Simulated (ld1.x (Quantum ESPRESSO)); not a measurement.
# Pseudopotential generation for lead: PAW, PBE, part 2 of 2

Aim: build the potential from the settings below, then test how well it stands in for the atom: other configurations, scattering, ghost states and the plane-wave cutoff that it needs.

ld1.x (Quantum ESPRESSO) 7.5; PBE, scalar-relativistic. The steps go on from the part before.

## 3. Transferability test

File Pb.test.in:

```
 &input
   title='Pb', zed=82., rel=1, dft='PBE', iswitch=2,
   config='[Xe] 4f14 5d10 6s2 6p1'
 /
 &test
   file_pseudo='Pb.UPF', nconf=8,
   configts(1)='5s2 5p6 5d10 6s2 6p1',
   configts(2)='5s2 5p6 5d10 6s2 6p2',
   configts(3)='5s2 5p6 5d10 6s2 6p0',
   configts(4)='5s2 5p6 5d10 6s1 6p0',
   configts(5)='5s2 5p6 5d10 6s0 6p4',
   configts(6)='5s2 5p6 5d10 6s1 6p2',
   configts(7)='5s2 5p6 5d10 6s2 6p1.5',
   configts(8)='5s2 5p6 5d9 6s2 6p2'
 /
```

Command:

```console
$ ld1.x < Pb.test.in > Pb.test.out
```

Pb.test.out, the pseudopotential blocks:

```text
     ---------------------- Testing the pseudopotential ----------------------

     Pb
     scalar relativistic calculation

     atomic number is 82.00   valence charge is 22.00
     dft =SLA  PW   PBX  PBC   lsd =0 sic =0 latt =0  beta=0.20 tr2=1.0E-14
     mesh =1281 r(mesh) =  98.81810 xmin = -7.00 dx = 0.01250

     n l     nl             e AE (Ry)        e PS (Ry)    De AE-PS (Ry)
     1 0     5S   1( 2.00)      -11.16161      -11.16141       -0.00020
     2 1     5P   1( 6.00)       -6.87500       -6.87479       -0.00021
     3 2     5D   1(10.00)       -2.12059       -2.12049       -0.00010
     2 0     6S   1( 2.00)       -1.41319       -1.41315       -0.00003
     3 1     6P   1( 1.00)       -0.72442       -0.72439       -0.00003

     eps = 3.3E-15  iter =  6

     Etot =  -41763.341467 Ry,  -20881.670733 Ha, -568219.207784 eV
     Etotps = -1116.130188 Ry,    -558.065094 Ha,  -15185.724817 eV

     Ekin =     625.816266 Ry,     312.908133 Ha,    8514.664073 eV
     Encl =   -1278.501331 Ry,    -639.250665 Ha,  -17394.896762 eV
     Ehrt =     308.948601 Ry,     154.474301 Ha,    4203.459862 eV
     Ecxc =    -772.393725 Ry,    -386.196862 Ha,  -10508.951991 eV

     ---------------------- End of pseudopotential test ----------------------

     ---------------------- Testing the pseudopotential ----------------------

     Pb
     scalar relativistic calculation

     atomic number is 82.00   valence charge is 22.00
     dft =SLA  PW   PBX  PBC   lsd =0 sic =0 latt =0  beta=0.20 tr2=1.0E-14
     mesh =1281 r(mesh) =  98.81810 xmin = -7.00 dx = 0.01250

     n l     nl             e AE (Ry)        e PS (Ry)    De AE-PS (Ry)
     1 0     5S   1( 2.00)      -10.59565      -10.59531       -0.00034
     2 1     5P   1( 6.00)       -6.30873       -6.30872       -0.00001
     3 2     5D   1(10.00)       -1.55649       -1.55632       -0.00016
     2 0     6S   1( 2.00)       -0.88491       -0.88485       -0.00006
     3 1     6P   1( 2.00)       -0.25706       -0.25704       -0.00002

     eps = 3.9E-15  iter = 10

     Etot =  -41763.824751 Ry,  -20881.912375 Ha, -568225.783202 eV
     Etotps = -1116.613664 Ry,    -558.306832 Ha,  -15192.302852 eV
     dEtot_ae =      -0.483284 Ry
     dEtot_ps =      -0.483477 Ry,   Delta E=       0.000192 Ry

     Ekin =     626.290310 Ry,     313.145155 Ha,    8521.113764 eV
     Encl =   -1291.108899 Ry,    -645.554449 Ha,  -17566.431467 eV
     Ehrt =     320.989914 Ry,     160.494957 Ha,    4367.290262 eV
     Ecxc =    -772.784989 Ry,    -386.392495 Ha,  -10514.275411 eV

     ---------------------- End of pseudopotential test ----------------------

     ---------------------- Testing the pseudopotential ----------------------

     Pb
     scalar relativistic calculation

     atomic number is 82.00   valence charge is 22.00
     dft =SLA  PW   PBX  PBC   lsd =0 sic =0 latt =0  beta=0.20 tr2=1.0E-14
     mesh =1281 r(mesh) =  98.81810 xmin = -7.00 dx = 0.01250

     n l     nl             e AE (Ry)        e PS (Ry)    De AE-PS (Ry)
     1 0     5S   1( 2.00)      -11.82838      -11.82828       -0.00010
     2 1     5P   1( 6.00)       -7.54184       -7.54123       -0.00062
     3 2     5D   1(10.00)       -2.78165       -2.78155       -0.00009
     2 0     6S   1( 2.00)       -2.01698       -2.01696       -0.00002
     3 1     6P   1( 0.00)       -1.26226       -1.26218       -0.00008

     eps = 1.6E-15  iter =  9

     Etot =  -41762.353306 Ry,  -20881.176653 Ha, -568205.763176 eV
     Etotps = -1115.141605 Ry,    -557.570803 Ha,  -15172.274466 eV
     dEtot_ae =       0.988160 Ry
     dEtot_ps =       0.988583 Ry,   Delta E=      -0.000422 Ry

     Ekin =     624.781785 Ry,     312.390893 Ha,    8500.589242 eV
     Encl =   -1263.387691 Ry,    -631.693846 Ha,  -17189.265224 eV
     Ehrt =     295.395937 Ry,     147.697969 Ha,    4019.066473 eV
     Ecxc =    -771.931636 Ry,    -385.965818 Ha,  -10502.664957 eV

     ---------------------- End of pseudopotential test ----------------------

     ---------------------- Testing the pseudopotential ----------------------

     Pb
     scalar relativistic calculation

     atomic number is 82.00   valence charge is 22.00
     dft =SLA  PW   PBX  PBC   lsd =0 sic =0 latt =0  beta=0.20 tr2=1.0E-14
     mesh =1281 r(mesh) =  98.81810 xmin = -7.00 dx = 0.01250

     n l     nl             e AE (Ry)        e PS (Ry)    De AE-PS (Ry)
     1 0     5S   1( 2.00)      -12.70221      -12.70237        0.00016
     2 1     5P   1( 6.00)       -8.41389       -8.41396        0.00007
     3 2     5D   1(10.00)       -3.63340       -3.63335       -0.00005
     2 0     6S   1( 1.00)       -2.75538       -2.75534       -0.00004
     3 1     6P   1( 0.00)       -1.91770       -1.91757       -0.00013

     eps = 7.8E-15  iter = 10

     Etot =  -41759.971226 Ry,  -20879.985613 Ha, -568173.353323 eV
     Etotps = -1112.758672 Ry,    -556.379336 Ha,  -15139.853014 eV
     dEtot_ae =       3.370241 Ry
     dEtot_ps =       3.371515 Ry,   Delta E=      -0.001275 Ry

     Ekin =     621.774055 Ry,     310.887027 Ha,    8459.666981 eV
     Encl =   -1241.889554 Ry,    -620.944777 Ha,  -16896.768166 eV
     Ehrt =     278.583180 Ry,     139.291590 Ha,    3790.317258 eV
     Ecxc =    -771.226353 Ry,    -385.613176 Ha,  -10493.069087 eV

     ---------------------- End of pseudopotential test ----------------------

     ---------------------- Testing the pseudopotential ----------------------

     Pb
     scalar relativistic calculation

     atomic number is 82.00   valence charge is 22.00
     dft =SLA  PW   PBX  PBC   lsd =0 sic =0 latt =0  beta=0.20 tr2=1.0E-14
     mesh =1281 r(mesh) =  98.81810 xmin = -7.00 dx = 0.01250

     n l     nl             e AE (Ry)        e PS (Ry)    De AE-PS (Ry)
     1 0     5S   1( 2.00)      -10.85583      -10.85558       -0.00025
     2 1     5P   1( 6.00)       -6.56772       -6.56933        0.00162
     3 2     5D   1(10.00)       -1.79689       -1.79672       -0.00017
     2 0     6S   1( 0.00)       -1.03930       -1.03913       -0.00017
     3 1     6P   1( 4.00)       -0.35807       -0.35809        0.00002

     eps = 2.1E-15  iter = 14

     Etot =  -41762.513921 Ry,  -20881.256960 Ha, -568207.948447 eV
     Etotps = -1115.302777 Ry,    -557.651389 Ha,  -15174.467330 eV
     dEtot_ae =       0.827546 Ry
     dEtot_ps =       0.827410 Ry,   Delta E=       0.000136 Ry

     Ekin =     624.250652 Ry,     312.125326 Ha,    8493.362798 eV
     Encl =   -1283.031862 Ry,    -641.515931 Ha,  -17456.537776 eV
     Ehrt =     315.954171 Ry,     157.977085 Ha,    4298.775488 eV
     Ecxc =    -772.475738 Ry,    -386.237869 Ha,  -10510.067839 eV

     ---------------------- End of pseudopotential test ----------------------

     ---------------------- Testing the pseudopotential ----------------------

     Pb
     scalar relativistic calculation

     atomic number is 82.00   valence charge is 22.00
     dft =SLA  PW   PBX  PBC   lsd =0 sic =0 latt =0  beta=0.20 tr2=1.0E-14
     mesh =1281 r(mesh) =  98.81810 xmin = -7.00 dx = 0.01250

     n l     nl             e AE (Ry)        e PS (Ry)    De AE-PS (Ry)
     1 0     5S   1( 2.00)      -11.29858      -11.29846       -0.00012
     2 1     5P   1( 6.00)       -7.01130       -7.01200        0.00070
     3 2     5D   1(10.00)       -2.24735       -2.24728       -0.00007
     2 0     6S   1( 1.00)       -1.49779       -1.49773       -0.00007
     3 1     6P   1( 2.00)       -0.78619       -0.78620        0.00002

     eps = 8.5E-15  iter = 13

     Etot =  -41762.641217 Ry,  -20881.320608 Ha, -568209.680404 eV
     Etotps = -1115.429827 Ry,    -557.714914 Ha,  -15176.195932 eV
     dEtot_ae =       0.700250 Ry
     dEtot_ps =       0.700360 Ry,   Delta E=      -0.000111 Ry

     Ekin =     624.726989 Ry,     312.363494 Ha,    8499.843694 eV
     Encl =   -1274.254816 Ry,    -637.127408 Ha,  -17337.119984 eV
     Ehrt =     306.310295 Ry,     153.155148 Ha,    4167.563879 eV
     Ecxc =    -772.212296 Ry,    -386.106148 Ha,  -10506.483521 eV

     ---------------------- End of pseudopotential test ----------------------

     ---------------------- Testing the pseudopotential ----------------------

     Pb
     scalar relativistic calculation

     atomic number is 82.00   valence charge is 22.00
     dft =SLA  PW   PBX  PBC   lsd =0 sic =0 latt =0  beta=0.20 tr2=1.0E-14
     mesh =1281 r(mesh) =  98.81810 xmin = -7.00 dx = 0.01250

     n l     nl             e AE (Ry)        e PS (Ry)    De AE-PS (Ry)
     1 0     5S   1( 2.00)      -10.86350      -10.86323       -0.00027
     2 1     5P   1( 6.00)       -6.57675       -6.57666       -0.00009
     3 2     5D   1(10.00)       -1.82380       -1.82367       -0.00013
     2 0     6S   1( 2.00)       -1.13725       -1.13720       -0.00005
     3 1     6P   1( 1.50)       -0.47991       -0.47989       -0.00002

     eps = 5.1E-16  iter =  8

     Etot =  -41763.641607 Ry,  -20881.820804 Ha, -568223.291409 eV
     Etotps = -1116.430461 Ry,    -558.215230 Ha,  -15189.810240 eV
     dEtot_ae =      -0.300141 Ry
     dEtot_ps =      -0.300273 Ry,   Delta E=       0.000132 Ry

     Ekin =     626.117878 Ry,     313.058939 Ha,    8518.767702 eV
     Encl =   -1285.169516 Ry,    -642.584758 Ha,  -17485.622043 eV
     Ehrt =     315.222351 Ry,     157.611176 Ha,    4288.818576 eV
     Ecxc =    -772.601174 Ry,    -386.300587 Ha,  -10511.774476 eV

     ---------------------- End of pseudopotential test ----------------------

     ---------------------- Testing the pseudopotential ----------------------

     Pb
     scalar relativistic calculation

     atomic number is 82.00   valence charge is 22.00
     dft =SLA  PW   PBX  PBC   lsd =0 sic =0 latt =0  beta=0.20 tr2=1.0E-14
     mesh =1281 r(mesh) =  98.81810 xmin = -7.00 dx = 0.01250

     n l     nl             e AE (Ry)        e PS (Ry)    De AE-PS (Ry)
     1 0     5S   1( 2.00)      -11.59388      -11.59682        0.00295
     2 1     5P   1( 6.00)       -7.28418       -7.28643        0.00225
     3 2     5D   1( 9.00)       -2.46197       -2.46289        0.00092
     2 0     6S   1( 2.00)       -1.58464       -1.58477        0.00013
     3 1     6P   1( 2.00)       -0.83129       -0.83135        0.00006

     eps = 4.6E-15  iter = 13

     Etot =  -41761.828340 Ry,  -20880.914170 Ha, -568198.620652 eV
     Etotps = -1114.616380 Ry,    -557.308190 Ha,  -15165.128410 eV
     dEtot_ae =       1.513126 Ry
     dEtot_ps =       1.513808 Ry,   Delta E=      -0.000682 Ry

     Ekin =     623.132417 Ry,     311.566209 Ha,    8478.148443 eV
     Encl =   -1267.731261 Ry,    -633.865631 Ha,  -17248.362504 eV
     Ehrt =     301.638878 Ry,     150.819439 Ha,    4104.006013 eV
     Ecxc =    -771.656414 Ry,    -385.828207 Ha,  -10498.920362 eV

     ---------------------- End of pseudopotential test ----------------------
```

The tests as a table, with energies relative to 5s2 5p6 5d10 6s2 6p1.

```csv
valence configuration,charge,ΔE all-electron (eV),error AE − PS (meV)
5s2 5p6 5d10 6s2 6p2,0,-6.575,+2.6
5s2 5p6 5d10 6s2 6p0,+2,13.445,-5.7
5s2 5p6 5d10 6s1 6p0,+3,45.854,-17
5s2 5p6 5d10 6s0 6p4,0,11.259,+1.9
5s2 5p6 5d10 6s1 6p2,+1,9.527,-1.5
5s2 5p6 5d10 6s2 6p1.5,+0.5,-4.084,+1.8
5s2 5p6 5d9 6s2 6p2,+1,20.587,-9.3
```

## 4. Does it scatter like the atom?

Taken from the files of the generation run. The phase is arctan(r·u′/u) with u = r·R, unwrapped, with energies in Ry. A pole is an energy at which the radial function vanishes at the test radius. The pseudo phase is shifted by a multiple of π to meet the all-electron one at the reference energy. Levels narrower than the energy grid can be missing from the poles. The last column is the largest difference on the grid between −1 and +1 Ry.

```tsv
channel	radius (bohr)	reference (Ry)	poles AE	poles PS	window around the reference with phases within 0.05 rad (Ry)	largest difference near zero (rad)
s	1.99	-1.41	-11.11, 3.35	-11.11, 3.35	the whole range	0.000
p	1.99	-0.72	-6.70	-6.70	the whole range	0.010
d	1.99	-2.12	-1.33	-1.33	the whole range	0.000
```

Phases (rad) along the scan:

```
E (Ry)    p AE    p PS    s AE    s PS
-13.00   1.414   1.415   1.406   1.406
-12.04   1.406   1.406   1.387   1.387
-11.08   1.395   1.396  -1.617  -1.616
-10.12   1.381   1.382  -1.740  -1.740
 -9.16   1.361   1.362  -1.760  -1.760
 -8.20   1.323   1.324  -1.779  -1.779
 -7.24   1.043   1.046  -1.802  -1.802
 -6.28  -1.696  -1.695  -1.831  -1.831
 -5.32  -1.771  -1.771  -1.873  -1.873
 -4.36  -1.817  -1.816  -1.937  -1.937
 -3.40  -1.868  -1.867  -2.054  -2.054
 -2.44  -1.942  -1.942  -2.326  -2.326
 -1.48  -2.071  -2.071  -3.140  -3.140
 -0.52  -2.358  -2.358  -4.104  -4.104
  0.44  -3.138  -3.132  -4.442  -4.442
  1.40  -4.035  -4.024  -4.581  -4.581
  2.36  -4.384  -4.374  -4.659  -4.659
  3.32  -4.532  -4.522  -4.711  -4.711
  4.28  -4.613  -4.604  -4.753  -4.753
```

## 5. Plane-wave convergence, by spherical Bessel functions

A separate test, outside the generator: the pseudo-atom's Hamiltonian at the reference potential is diagonalised in spherical Bessel functions j_l(qr) that vanish at 20 bohr, with q² up to the cutoff.

All-electron valence levels (Ry): 5s -11.1616, 6s -1.4132, 5p -6.8750, 6p -0.7244, 5d -2.1206. The lowest levels of each channel (Ry) by cutoff; the last column sums, over occupied levels, occupation times the distance from the level at 400 Ry. A positive value at high cutoff is not a bound level.

```
cutoff (Ry)      s #1     s #2     p #1     p #2     d #1     f #1  Σ f·Δε (mRy)
          8   -9.5676  -1.0728  -4.1984  -0.6046  -0.6798  -0.0636       34457.4
         12  -10.5051  -1.2330  -6.2781  -0.7068  -1.0166  -0.0637       16313.8
         21  -11.0786  -1.3640  -6.8660  -0.7242  -1.6055  -0.0638        5470.7
         30  -11.1520  -1.3949  -6.8740  -0.7243  -1.8864  -0.0638        2405.7
         45  -11.1606  -1.4106  -6.8749  -0.7244  -2.0821  -0.0638         394.4
         55  -11.1611  -1.4127  -6.8749  -0.7244  -2.1131  -0.0638          78.5
         70  -11.1615  -1.4131  -6.8750  -0.7244  -2.1200  -0.0638           8.2
         80  -11.1616  -1.4131  -6.8750  -0.7245  -2.1202  -0.0638           5.9
        100  -11.1616  -1.4132  -6.8750  -0.7245  -2.1203  -0.0638           4.1
        140  -11.1616  -1.4132  -6.8750  -0.7245  -2.1206  -0.0638           0.9
        180  -11.1616  -1.4132  -6.8750  -0.7245  -2.1207  -0.0638           0.4
        400  -11.1616  -1.4132  -6.8750  -0.7245  -2.1207  -0.0638           0.0
```

The sum stays within 10 mRy from 70 Ry and within 1 mRy from 140 Ry. The sum leaves out empty levels, which can need more. Ghost test: no level below the all-electron spectrum of its channel (s, p, d, f tested).

## 6. Summary of results

This closing draws on all 2 parts.

```
                                                quantity                              value
               cutoffs for 10 and 1 mRy, occupied levels                   70 Ry and 140 Ry
                                            bound ghosts                         none found
                            largest test error (AE − PS)  -17 meV, for 5s2 5p6 5d10 6s1 6p0
largest phase difference near zero energy, channels read                          0.010 rad
         lowest eigenvalue of the overlap (Bessel basis)                          0.127 (s)
```

What this shows: The worst unpolarised test, 5s2 5p6 5d10 6s1 6p0, is off by 17 meV on 45.9 eV; by total energies transferability rates as good. The potential is of middling hardness: the looser tolerance needs 70 Ry. The slowest occupied level is 5d: taken alone it needs 70 Ry to come within 1 mRy, against 55 Ry for 6s. It is free of bound ghosts as far as tested. Near zero energy the phases of the channels with partial waves agree within 0.010 rad. Note that the frozen 4f shell (-141 eV) lies hardly deeper, if at all, than the valence 5s shell (-152 eV). These are tests on the free atom; a crystal test is still owed.

Run time: the run behind this took 1.8 s on one thread of Arm Neoverse V2. The machine was shared, so the time is rough.
